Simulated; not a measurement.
# TaCuN2: the cost of one run

Method: DFT PBE+U (U = 4 eV, J = 0.9 eV on Cu d, Ta d), plane waves, PAW, no spin–orbit coupling unless a run says so.

1 further run of the same task is left out (it didn't finish).

### Step 1. The starting structure

Symmetry: R-3m, No. 166, trigonal system. Conventional cell: a = 3.136 Å, b = 3.136 Å, c = 17.438 Å, α = 90.00°, β = 90.00°, γ = 120.00°. Around Ta (site symmetry -3m) lie 6 N at 1.99 Å. Cu (site symmetry -3m) is surrounded by 2 N at 2.08 Å. N (site symmetry 3m) is surrounded by 3 Ta at 1.99 Å and 1 Cu at 2.08 Å.

Structure file:

```
Ta Cu N
1.0
     1.56800    0.90529    5.81267
    -1.56800    0.90529    5.81267
     0.00000   -3.62114   11.62534
Ta Cu N
2 2 4
Cartesian
  0.0000 0.0000 8.7190
  0.0000 -1.8106 14.5317
  0.0000 0.0000 0.0000
  0.0000 -1.8106 5.8127
  0.0000 0.0000 2.0751
  0.0000 0.0000 15.3629
  0.0000 -1.8106 7.8878
  0.0000 -1.8106 21.1756
```

An earlier series on this cell reached its lowest free state from «ferromagnetic start, free, symmetry kept, no search», perhaps among other starts (it ended without moments).

### Step 2. No spin polarisation

Input file input.yaml:

```yaml
crystal:
  lattice:
    - [1.56800068, 0.90528562, 5.81266905]
    - [-1.56800068, 0.90528562, 5.81266905]
    - [0.0, -3.62114246, 11.6253381]
  atoms:
    - { symbol: Ta, position: [0.5, 0.5, 0.25] }
    - { symbol: Cu, position: [0.0, 0.0, 0.0] }
    - { symbol: "N", position: [0.119, 0.119, 0.0595] }
    - { symbol: "N", position: [0.881, 0.881, 0.4405] }
    - { symbol: Ta, position: [0.5, 0.5, 0.75] }
    - { symbol: Cu, position: [0.0, 0.0, 0.5] }
    - { symbol: "N", position: [0.119, 0.119, 0.5595] }
    - { symbol: "N", position: [0.881, 0.881, 0.9405] }
basis:
  ecutwfc: 420
  ecutrho_ratio: 4
kpoints:
  mp_grid: { grid: [7, 7, 4] }
hamiltonian:
  xc: pbe
  hubbard:
    sites:
      - { site: 0, l: d, u: 4.0, j: 0.9 }
      - { site: 1, l: d, u: 4.0, j: 0.9 }
      - { site: 4, l: d, u: 4.0, j: 0.9 }
      - { site: 5, l: d, u: 4.0, j: 0.9 }
scf:
  occupations: { method: gaussian, width: 0.05 }
  lower_state_search: "off"
  max_iter: 150
output:
  forces: true
  stress: true
  eigenvalues: true
  populations: true
  hubbard:
    sites:
      - { site: 0, l: d }
      - { site: 1, l: d }
      - { site: 4, l: d }
      - { site: 5, l: d }
```

Launch:

```
dft run input.yaml --threads 4 --pin off --max-ram 6144MiB --backend cpu --events-out ev --progress --plain --runs-dir out
```

Q: Estimate wall time and peak memory on 4 threads of Arm Neoverse N1, shared host.

About 13 s, with a peak of 0.76 GiB.
